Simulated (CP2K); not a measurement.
**Si2H4OF (SMILES O[Si](F)[SiH3]) at AM1**

Aim: the energy difference between two shapes of Si2H4OF at AM1, from 2 runs. 

The results are computed with CP2K 2026.2.

2 further runs of the same task are left out: 1 that didn't finish, 1 set aside as unsound or not needed.

## Step 1: Starting point

The species is Si2H4OF (8 atoms), meant as a doublet with charge 0. As SMILES, `O[Si](F)[SiH3]`. Geometry: relaxed at GFN2-xTB. This is one conformer, not always the lowest.

Bond lengths: O1–Si2 1.627 Å, Si2–F3 1.647 Å, Si2–Si4 2.295 Å, O1–H5 0.957 Å, Si4–H6 1.464 Å, Si4–H7 1.471 Å, Si4–H8 1.465 Å. Angles: O1–Si2–F3 100.3°, O1–Si2–Si4 113.6°, F3–Si2–Si4 107.1°, Si2–O1–H5 122.4°, Si2–Si4–H6 105.6°, Si2–Si4–H7 123.5°, Si2–Si4–H8 105.4°, H6–Si4–H7 106.5°, H6–Si4–H8 108.9°, H7–Si4–H8 106.5°.

## Step 2: The energy at AM1

run.inp

```
&GLOBAL
 PROJECT run
 RUN_TYPE ENERGY
 PRINT_LEVEL MEDIUM
&END GLOBAL

&FORCE_EVAL
 METHOD QS
 &DFT
  MULTIPLICITY 2
  UNRESTRICTED_KOHN_SHAM T
  &QS
   METHOD AM1
   EPS_DEFAULT 1.0E-10
   &SE
    &COULOMB
     CUTOFF [angstrom] 50
     RC_RANGE [angstrom] 0
    &END COULOMB
    &EXCHANGE
     CUTOFF [angstrom] 50
     RC_RANGE [angstrom] 0
    &END EXCHANGE
   &END SE
  &END QS
  ! cluster boundary conditions
  &POISSON
   PERIODIC NONE
   POISSON_SOLVER ANALYTIC
  &END POISSON
  ! SCF settings
  &SCF
   SCF_GUESS ATOMIC
   EPS_SCF 1.0E-06
   MAX_SCF 50
   &OT
    MINIMIZER CG
    PRECONDITIONER FULL_ALL
   &END OT
   &OUTER_SCF
    EPS_SCF 1.0E-06
    MAX_SCF 5
   &END OUTER_SCF
  &END SCF
  &PRINT
   &MOMENTS
    PERIODIC F
    REFERENCE COM
    MAX_MOMENT 1
   &END MOMENTS
   &MO_CUBES
    NLUMO 3
    NHOMO -1
    WRITE_CUBE F
   &END MO_CUBES
   &HIRSHFELD OFF
   &END HIRSHFELD
  &END PRINT
 &END DFT
 &SUBSYS
  &CELL
   ABC 15.9 14.7 15
   PERIODIC NONE
  &END CELL
  &COORD
   UNIT bohr
   O      2.9118412     2.3614774    -1.2530963
   Si     2.1249781    -0.0691073     0.4568602
   F      2.9967466    -2.3830391    -1.4336785
   Si    -2.1516044    -0.4575405     1.0603064
   H      3.4670427     2.2013420    -2.9658307
   H     -2.8789978     1.7032668     2.6277965
   H     -3.9910449    -0.5758184    -1.0212458
   H     -2.4789427    -2.7805808     2.5289071
  &END COORD
  &TOPOLOGY
   &CENTER_COORDINATES
   &END CENTER_COORDINATES
  &END TOPOLOGY
 &END SUBSYS
&END FORCE_EVAL
```

The run is started by

```sh
$ OMP_NUM_THREADS=1 cp2k.psmp -i run.inp > run.out 2>&1
```

The log of the run, cut to the lines that bear on the results:

```text
CP2K| version string:                                       CP2K version 2026.2
[...]
 GLOBAL| Method name                                                        CP2K
[...]
 GLOBAL| Run type                                                         ENERGY
[...]
                             - Atoms:                                          8
[...]
                             - Spherical basis functions:                     20
[...]
 Number of electrons:                                                         13
[...]
     1 OT CG       0.15E+00    0.0     0.13440387       -34.7681352632 -3.48E+01
[...]
    50 OT CG       0.30E+00    0.0     0.00000096       -37.8238854835 -1.64E-10
  *** SCF run converged in    50 steps ***
  Core-core repulsion energy [eV]:                           1362.84136910774100
  Core Hamiltonian energy [eV]:                             -1715.04378243564224
  Two-electron integral energy [eV]:                        -1354.07570702203225
  Electronic energy [eV]:                                   -2392.08163594665803
  Total energy [eV]:                                        -1029.24026683891725
  Atomic reference energy [eV]:                              1023.81906063645499
  Heat of formation [kcal/mol]:                              -125.01599484346244
[...]
 SE_DIPOLE| Moment [Debye]         -1.93376883      -0.31209032      -0.16070091
 SE_DIPOLE| Derivative [a.u.]       0.00000000       0.00000000       0.00000000
 *** WARNING in qs_scf_post_se.F:140 :: Printing of MO cube files not ***
 *** implemented for Semi-Empirical method.                           ***
 ENERGY| Total FORCE_EVAL ( QS ) energy [hartree]            -37.823885483535697
[...]
```

Run time: 1.6 s. Hardware: 1 thread of Intel Xeon 6975P-C (Granite Rapids), shared host; peak memory 0.19 GiB.

## Step 3: The distorted shape

mol.inp

```
&GLOBAL
  PROJECT_NAME mol
  RUN_TYPE ENERGY
  PRINT_LEVEL MEDIUM
&END

&FORCE_EVAL
  METHOD Quickstep
  &DFT
    MULTIPLICITY 2
    LSD T
    &QS
      METHOD AM1
      EPS_DEFAULT 1.0E-10
      &SE
        &COULOMB
          CUTOFF [angstrom] 50
          RC_RANGE [angstrom] 0
        &END
        &EXCHANGE
          CUTOFF [angstrom] 50
          RC_RANGE [angstrom] 0
        &END
      &END
    &END
    &POISSON
      PERIODIC NONE
      POISSON_SOLVER ANALYTIC
    &END
    &SCF
      SCF_GUESS ATOMIC
      EPS_SCF 1.0E-06
      MAX_SCF 50
      &OT
        MINIMIZER CG
        PRECONDITIONER FULL_ALL
      &END
      &OUTER_SCF
        EPS_SCF 1.0E-06
        MAX_SCF 5
      &END
    &END
    &PRINT
      &MOMENTS
        PERIODIC F
        REFERENCE COM
        MAX_MOMENT 1
      &END
      &MO_CUBES
        NLUMO 3
        NHOMO -1
        WRITE_CUBE F
      &END
      &HIRSHFELD OFF
      &END
    &END
  &END
  &SUBSYS
    # box in angstrom
    &CELL
      ABC 15.9 14.8 15
      PERIODIC NONE
    &END
    &COORD
      UNIT bohr
      O      3.1170163     2.4158863    -1.1842101
      Si     2.0317220    -0.0724238     0.4806329
      F      3.0111954    -2.4617349    -1.4578765
      Si    -1.9767291    -0.5718992     1.0679768
      H      3.4871910     2.0996898    -2.9569641
      H     -2.9234970     1.6311719     2.7190683
      H     -3.9204277    -0.6272946    -1.0156654
      H     -2.5503460    -2.9643907     2.5793817
    &END
    &TOPOLOGY
      &CENTER_COORDINATES
      &END
    &END
  &END
&END
```

The run is started by

```sh
$ OMP_NUM_THREADS=1 cp2k.psmp -i mol.inp > mol.out 2>&1
```

The log of the run, cut to the lines that bear on the results:

```text
CP2K| version string:                                       CP2K version 2026.2
[...]
 GLOBAL| Method name                                                        CP2K
[...]
 GLOBAL| Run type                                                         ENERGY
[...]
                             - Atoms:                                          8
[...]
                             - Spherical basis functions:                     20
[...]
 Number of electrons:                                                         13
[...]
     1 OT CG       0.15E+00    0.0     0.13366974       -34.8066461300 -3.48E+01
[...]
    50 OT CG       0.26E+00    0.0     0.00000085       -37.8113583518 -1.12E-10
  *** SCF run converged in    50 steps ***
  Core-core repulsion energy [eV]:                           1346.72085886222635
  Core Hamiltonian energy [eV]:                             -1712.68404914163602
  Two-electron integral energy [eV]:                        -1325.87239193586697
  Electronic energy [eV]:                                   -2375.62024510956962
  Total energy [eV]:                                        -1028.89938624734305
  Atomic reference energy [eV]:                              1023.81906063645499
  Heat of formation [kcal/mol]:                              -117.15510103368304
[...]
 SE_DIPOLE| Moment [Debye]         -0.73281797      -0.32682131      -0.31616183
 SE_DIPOLE| Derivative [a.u.]       0.00000000       0.00000000       0.00000000
 *** WARNING in qs_scf_post_se.F:140 :: Printing of MO cube files not ***
 *** implemented for Semi-Empirical method.                           ***
 ENERGY| Total FORCE_EVAL ( QS ) energy [hartree]            -37.811358351752503
[...]
```

Run time: 1.7 s. Hardware: 1 thread of Intel Xeon 6975P-C (Granite Rapids), shared host; peak memory 0.18 GiB.

## Step 4: Outcome

Level: AM1.

| quantity | value |
| --- | --- |
| first shape: total energy | -37.82389 Eh |
| first shape: dipole moment | 1.97 D |
| first shape: heat of formation | -125.0 kcal/mol |
| distorted shape: total energy | -37.81136 Eh |
| distorted shape: dipole moment | 0.86 D |
| distorted shape: heat of formation | -117.2 kcal/mol |
| energy change with the atoms displaced | 0.341 eV |

In words: With the atoms displaced the energy rises by 0.34 eV (32.9 kJ/mol). The first shape isn't relaxed at this level, so the change isn't measured from a minimum.
